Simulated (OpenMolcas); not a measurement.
# A workflow on CH4BNO (SMILES [H]/N=C/BO)

We compute a series of 9 runs (HF/ANO-L-MB, CASSCF(4,4)/ANO-L-VDZP, CASPT2[IPEA 0](4,4)/ANO-L-VDZP, CASPT2(4,4)/ANO-L-VDZP, DMRG(4,4)/ANO-L-VDZP, MC-PDFT[tPBE](4,4)/ANO-L-VDZP, MRCI(4,4)/ANO-L-VDZP) of CH4BNO. 

The results are computed with OpenMolcas 26.06.

1 further run of the same task is left out (it didn't finish).

### 1 Starting point

CH4BNO: 8 atoms, total charge 0, spin state singlet. SMILES: `[H]/N=C/BO`. The shape is that of a GFN2-xTB optimisation. This is one conformer, not always the lowest.

Bond lengths: N1–C2 1.265 Å, C2–B3 1.595 Å, B3–O4 1.322 Å, N1–H5 1.021 Å, C2–H6 1.101 Å, B3–H7 1.170 Å, O4–H8 0.965 Å. Angles: N1–C2–B3 116.8°, C2–B3–O4 117.8°, N1–C2–H6 122.4°, B3–C2–H6 120.8°, C2–N1–H5 116.5°, C2–B3–H7 123.3°, O4–B3–H7 118.9°, B3–O4–H8 112.7°.

### 2 A single-point energy at HF/ANO-L-MB (run 1)

Contents of step1.inp:

```
&GATEWAY
 Coord
 8
 angstrom
 N       -0.951680       0.790230      -0.607410
 C        0.069450       0.732100       0.136730
 B        0.677210      -0.716530       0.413600
 O        0.079610      -1.753700      -0.146540
 H       -1.336870       1.719340      -0.781300
 H        0.527640       1.630150       0.579770
 H        1.618820      -0.900910       1.083880
 H       -0.684190      -1.500680      -0.678720
 Basis = ANO-L-MB
 Group = NoSym

&SEWARD

&SCF
 PrOrbitals = 1 2
```

On the command line:

```bash
$ export MOLCAS_MEM=1860
$ pymolcas step1.inp > step1.log
```

Output:

```text
--- Start Module: gateway ---
[...]
--- Stop Module: gateway /rc=_RC_ALL_IS_WELL_ ---
--- Start Module: seward ---
[...]
      Basis functions           24
--- Stop Module: seward /rc=_RC_ALL_IS_WELL_ ---
[...]
--- Start Module: scf ---
[...]
       Convergence after  10 Iterations
[...]
::    Total SCF energy                               -193.8593136744
[...]
      Total spin, S                                     0.0000000000
[...]
      Total electronic charge=   30.000000
      Total            charge=   -0.000000
[...]
      Dipole Moment (debye):
      Origin of the operator (angstrom)=   -0.0638   -0.2653   -0.0780
                   X= -1.0479E+00               Y=  2.4200E+00               Z= -4.8602E-01           Total=  2.6816E+00
      Quadrupole Moment (debye*angstrom):
[...]
--- Stop Module: scf /rc=_RC_ALL_IS_WELL_ ---
[...]
```

Wall time 2.1 s (1 thread of Arm Neoverse V2, shared host); peak memory 0.37 GiB.

### 3 The excited states at CASSCF(4,4)/ANO-L-VDZP (RICD fitting, 4 states averaged) (run 2)

Contents of step2.inp:

```
* CH4BNO CASSCF
>>> EXPORT MOLCAS_PRINT=2

&GATEWAY
 Coord
 8
 angstrom
 N       -0.951680       0.790230      -0.607410
 C        0.069450       0.732100       0.136730
 B        0.677210      -0.716530       0.413600
 O        0.079610      -1.753700      -0.146540
 H       -1.336870       1.719340      -0.781300
 H        0.527640       1.630150       0.579770
 H        1.618820      -0.900910       1.083880
 H       -0.684190      -1.500680      -0.678720
 Basis=ANO-L-MB
 Group=NoSym

&SEWARD

&RASSCF
 FileOrb=$CurrDir/step1.ScfOrb
 Alter=1
 1 12 15
 Spin=1
 Nactel=4 0 0
 Inactive=13
 Ras2=4
 CIRoot=4 4 1
 OrbListing=Nothing
>>> COPY $Project.RunFile RUNFIL1
>>> COPY $Project.RasOrb INPORB

&GATEWAY
 Coord
 8
 angstrom
 N       -0.951680       0.790230      -0.607410
 C        0.069450       0.732100       0.136730
 B        0.677210      -0.716530       0.413600
 O        0.079610      -1.753700      -0.146540
 H       -1.336870       1.719340      -0.781300
 H        0.527640       1.630150       0.579770
 H        1.618820      -0.900910       1.083880
 H       -0.684190      -1.500680      -0.678720
 Basis=ANO-L-VDZP
 Group=NoSym
 RICD

&SEWARD
>>> COPY $Project.RunFile RUNFIL2

&EXPBAS

&RASSCF
 FileOrb=$Project.ExpOrb
 Spin=1
 Nactel=4 0 0
 Inactive=13
 Ras2=4
 CIRoot=4 4 1
 OrbListing=Few
```

On the command line:

```bash
$ export MOLCAS_MEM=1860
$ pymolcas step2.inp > step2.log
```

Output:

```text
--- Start Module: gateway ---
[...]
      Basis functions           24
[...]
      Number of active orbitals                  4
[...]
      Spin quantum number                      0.0
[...]
      Active orbitals                            4
[...]
      Number of CSFs                            20
[...]
      Number of root(s) required                 4
[...]
      Convergence after  9 iterations
[...]
      printout of CI-coefficients larger than  0.05 for root  1
      energy=    -193.901410
      conf/sym  1111     Coeff  Weight
             1  2200  -0.91483 0.83692
             2  2ud0  -0.05133 0.00263
             4  u2d0  -0.31187 0.09726
             5  u20d  -0.08571 0.00735
             6  2020   0.08280 0.00686
             7  20ud  -0.06483 0.00420
[...]
      Natural orbitals and occupation numbers for root  1
      sym 1:   1.899541   1.971982   0.102242   0.026235
      Natural orbitals and occupation numbers for root  2
      sym 1:   1.481093   1.914893   0.523627   0.080387
      Natural orbitals and occupation numbers for root  3
      sym 1:   0.846011   1.853645   1.187123   0.113221
[...]
::    RASSCF root number  1 Total energy:   -193.90140970
::    RASSCF root number  2 Total energy:   -193.56140637
[...]
      Basis functions           76
[...]
--- Start Module: expbas ---
[...]
      Convergence after111 iterations
[...]
      Natural orbitals and occupation numbers for root  1
      sym 1:   1.905866   1.997905   0.095996   0.000233
      Natural orbitals and occupation numbers for root  2
      sym 1:   1.999924   0.999955   1.000055   0.000066
      Natural orbitals and occupation numbers for root  3
      sym 1:   1.942813   1.007916   0.057527   0.991745
      Natural orbitals and occupation numbers for root  4
      sym 1:   1.006800   1.982107   0.011223   0.999870
      ************************************************************************************************************************
      *                                                    Final results                                                     *
[...]
::    RASSCF root number  1 Total energy:   -194.28692389
::    RASSCF root number  2 Total energy:   -194.11544465
::    RASSCF root number  3 Total energy:   -194.02440597
::    RASSCF root number  4 Total energy:   -193.95945987
[...]
      Total electronic charge=   30.000000
      Total            charge=   -0.000000
[...]
      Dipole Moment (debye):
      Origin of the operator (angstrom)=   -0.0638   -0.2653   -0.0780
                   X=  2.2201E+00               Y= -2.3413E+00               Z=  1.3574E+00           Total=  3.5005E+00
      Quadrupole Moment (debye*angstrom):
[...]
```

Run time: 20 s. Hardware: 1 thread of Arm Neoverse V2, shared host; peak memory 0.37 GiB.

The roots found:

```csv
excited state,energy (eV)
1,4.666
2,7.143
3,8.911
```

Runs 3 to 4 aren't shown in full; the table further down has their settings and results.

### 4 The vertical excitations at CASSCF(4,4)/ANO-L-VDZP (RICD fitting, 4 states averaged) (run 5)

Contents of step5.input:

```
* CH4BNO CASSCF
>>> EXPORT MOLCAS_PRINT=2
&gateway
coord
8
angstrom
N       -0.951680       0.790230      -0.607410
C        0.069450       0.732100       0.136730
B        0.677210      -0.716530       0.413600
O        0.079610      -1.753700      -0.146540
H       -1.336870       1.719340      -0.781300
H        0.527640       1.630150       0.579770
H        1.618820      -0.900910       1.083880
H       -0.684190      -1.500680      -0.678720
basis=ANO-L-VDZP
group=NoSym
ricd
&seward
&rasscf
fileorb=$CurrDir/step2.RasOrb
spin=1
nactel=4 0 0
inactive=13
ras2=4
ciroot=4 4 1
orblisting=Few
&rassi
nrofjobiphs=1 all
```

On the command line:

```bash
$ export MOLCAS_MEM=1860
$ pymolcas step5.input > step5.log
```

Output:

```text
--- Start Module: gateway ---
[...]
--- Stop Module: gateway /rc=_RC_ALL_IS_WELL_ ---
[...]
      Basis functions           76
[...]
--- Start Module: rasscf ---
[...]
      Number of active orbitals                  4
[...]
      Spin quantum number                      0.0
[...]
      Active orbitals                            4
[...]
      Number of CSFs                            20
[...]
      Number of root(s) required                 4
[...]
      Convergence after  4 iterations
[...]
      printout of CI-coefficients larger than  0.05 for root  1
      energy=    -194.286924
      conf/sym  1111     Coeff  Weight
             1  2200  -0.95471 0.91148
             4  u2d0   0.22135 0.04900
            12  0220   0.19588 0.03837
[...]
      Natural orbitals and occupation numbers for root  1
      sym 1:   1.905866   1.997905   0.095996   0.000233
      Natural orbitals and occupation numbers for root  2
      sym 1:   1.999924   0.999955   1.000055   0.000066
      Natural orbitals and occupation numbers for root  3
      sym 1:   1.942813   1.007922   0.057526   0.991739
      Natural orbitals and occupation numbers for root  4
      sym 1:   1.006799   1.982108   0.011222   0.999871
      ************************************************************************************************************************
      *                                                    Final results                                                     *
[...]
::    RASSCF root number  1 Total energy:   -194.28692365
::    RASSCF root number  2 Total energy:   -194.11544496
[...]
      Total electronic charge=   30.000000
      Total            charge=   -0.000000
[...]
      Dipole Moment (debye):
      Origin of the operator (angstrom)=   -0.0638   -0.2653   -0.0780
                   X=  2.2200E+00               Y= -2.3411E+00               Z=  1.3572E+00           Total=  3.5002E+00
      Quadrupole Moment (debye*angstrom):
[...]
--- Start Module: rassi ---
[...]
::    RASSI State    1     Total energy:    -194.28692365234807
::    RASSI State    2     Total energy:    -194.11544496159826
::    RASSI State    3     Total energy:    -194.02440588623637
::    RASSI State    4     Total energy:    -193.95945987396058
[...]
  SPIN-FREE ENERGIES:
  (Shifted by EMIN (a.u.) =       -194.2869236523)
 SF State       Relative EMIN(au)   Rel lowest level(eV)    D:o, cm**(-1)
     1             0.0000000000        0.0000000000              0.0000
     2             0.1714786907        4.6661728869          37635.2224
     3             0.2625177661        7.1434723301          57615.9899
     4             0.3274637784        8.9107433553          71869.9920
[...]
```

It took 4.8 s on 1 thread of Arm Neoverse V2, shared host; peak memory 0.082 GiB.

The roots found:

```csv
excited state,energy (eV),strength
1,4.666,0.0089
2,7.143,0.0134
3,8.911,0.0793
```

Runs 6 to 8 aren't shown in full; the table further down has their settings and results.

### 5 The vertical excitations at CASPT2[IPEA 0](4,4)/ANO-L-VDZP (RICD fitting, fock type G1, ipea shift 0 Eh, pt2 variant XMS, 4 states averaged) (run 9)

Contents of step9.inp:

```
&gateway
  coord
  8
  angstrom
  N       -0.951680       0.790230      -0.607410
  C        0.069450       0.732100       0.136730
  B        0.677210      -0.716530       0.413600
  O        0.079610      -1.753700      -0.146540
  H       -1.336870       1.719340      -0.781300
  H        0.527640       1.630150       0.579770
  H        1.618820      -0.900910       1.083880
  H       -0.684190      -1.500680      -0.678720
  basis=ANO-L-VDZP
  group=NoSym
  ricd

&seward

&rasscf
  fileorb=$CurrDir/step2.RasOrb
  spin=1
  nactel=4 0 0
  inactive=13
  ras2=4
  ciroot=4 4 1
  orblisting=Few

&caspt2
  xmultistate=all
  ipea=0
  imaginary=0.2
  focktype=G1
```

On the command line:

```bash
$ export MOLCAS_MEM=1860
$ pymolcas step9.inp > step9.log
```

Output:

```text
--- Start Module: gateway ---
[...]
--- Stop Module: gateway /rc=_RC_ALL_IS_WELL_ ---
[...]
      Basis functions           76
[...]
--- Start Module: rasscf ---
[...]
      Number of active orbitals                  4
[...]
      Spin quantum number                      0.0
[...]
      Active orbitals                            4
[...]
      Number of CSFs                            20
[...]
      Number of root(s) required                 4
[...]
      Convergence after  4 iterations
[...]
      printout of CI-coefficients larger than  0.05 for root  1
      energy=    -194.286924
      conf/sym  1111     Coeff  Weight
             1  2200  -0.95471 0.91148
             4  u2d0   0.22135 0.04900
            12  0220   0.19588 0.03837
[...]
      Natural orbitals and occupation numbers for root  1
      sym 1:   1.905866   1.997905   0.095996   0.000233
      Natural orbitals and occupation numbers for root  2
      sym 1:   1.999924   0.999955   1.000055   0.000066
      Natural orbitals and occupation numbers for root  3
      sym 1:   1.942813   1.007922   0.057526   0.991739
      Natural orbitals and occupation numbers for root  4
      sym 1:   1.006799   1.982108   0.011222   0.999871
      ************************************************************************************************************************
      *                                                    Final results                                                     *
[...]
::    RASSCF root number  1 Total energy:   -194.28692365
::    RASSCF root number  2 Total energy:   -194.11544496
[...]
      Total electronic charge=   30.000000
      Total            charge=   -0.000000
[...]
      Dipole Moment (debye):
      Origin of the operator (angstrom)=   -0.0638   -0.2653   -0.0780
                   X=  2.2200E+00               Y= -2.3411E+00               Z=  1.3572E+00           Total=  3.5002E+00
      Quadrupole Moment (debye*angstrom):
[...]
--- Stop Module: rasscf /rc=_RC_ALL_IS_WELL_ ---
[...]
--- Start Module: caspt2 ---
[...]
 ###    WARNING: User-modified 0th-order Hamiltonian!                        ###
 ###############################################################################
[...]
::    XMS-CASPT2 Root  1     Total energy:   -194.84555744
::    XMS-CASPT2 Root  2     Total energy:   -194.68611139
::    XMS-CASPT2 Root  3     Total energy:   -194.58016668
::    XMS-CASPT2 Root  4     Total energy:   -194.49614175
[...]
--- Stop Module: caspt2 /rc=_RC_ALL_IS_WELL_ ---
[...]
```

Wall time 7.2 s (1 thread of Arm Neoverse V2, shared host); peak memory 0.082 GiB.

The roots found:

```csv
excited state,energy (eV)
1,4.339
2,7.222
3,9.508
```

### 6 Overview of the runs

```csv
run,level,swaps,integral approximation,partner,energy (Eh),dipole moment (D) of the reference,wall time
1,HF/ANO-L-MB,–,none,base,-193.859314,2.68,2.1 s
2,"CASSCF(4,4)/ANO-L-VDZP (RICD fitting, 4 states averaged)",1,RICD,base,-194.286924,2.90,20 s
3,"CASPT2[IPEA 0](4,4)/ANO-L-VDZP (RICD fitting, ipea shift 0 Eh, pt2 variant SS, 4 states averaged, sigma1 shift 0.2)",0,RICD,base,-194.836333,2.90,7.2 s
4,"CASPT2(4,4)/ANO-L-VDZP (RICD fitting, ipea shift 0.25 Eh, pt2 variant MS, 4 states averaged)",0,RICD,rattled,-194.783513,3.51,9 s
5,"CASSCF(4,4)/ANO-L-VDZP (RICD fitting, 4 states averaged)",0,RICD,base,-194.286924,2.90,4.8 s
6,"DMRG(4,4)/ANO-L-VDZP (RICD fitting, bond dimension 128)",0,RICD,base,-194.336434,2.41,8.7 s
7,"MC-PDFT[tPBE](4,4)/ANO-L-VDZP (RICD fitting, hybrid share 0.25, 4 states averaged)",0,RICD,base,-194.925714,–,8.4 s
8,"MRCI(4,4)/ANO-L-VDZP (2 states averaged)",0,none,base,-194.801565,2.70,8.5 min
9,"CASPT2[IPEA 0](4,4)/ANO-L-VDZP (RICD fitting, fock type G1, ipea shift 0 Eh, pt2 variant XMS, 4 states averaged)",0,RICD,base,-194.845557,2.90,7.2 s
```

### 7 Summary of results

| quantity | value |
| --- | --- |
| run 9, CASPT2[IPEA 0](4,4)/ANO-L-VDZP: energy of the lowest of 4 roots | -194.84556 Eh |
| run 9, CASPT2[IPEA 0](4,4)/ANO-L-VDZP: dipole moment (CASSCF density) | 2.90 D |
| run 9, CASPT2[IPEA 0](4,4)/ANO-L-VDZP: lowest excitation energy within this active space | 4.34 eV |

In run 1 the basis is minimal, so the values are rough. All runs together took 9.6 min, the longest 8.5 min.
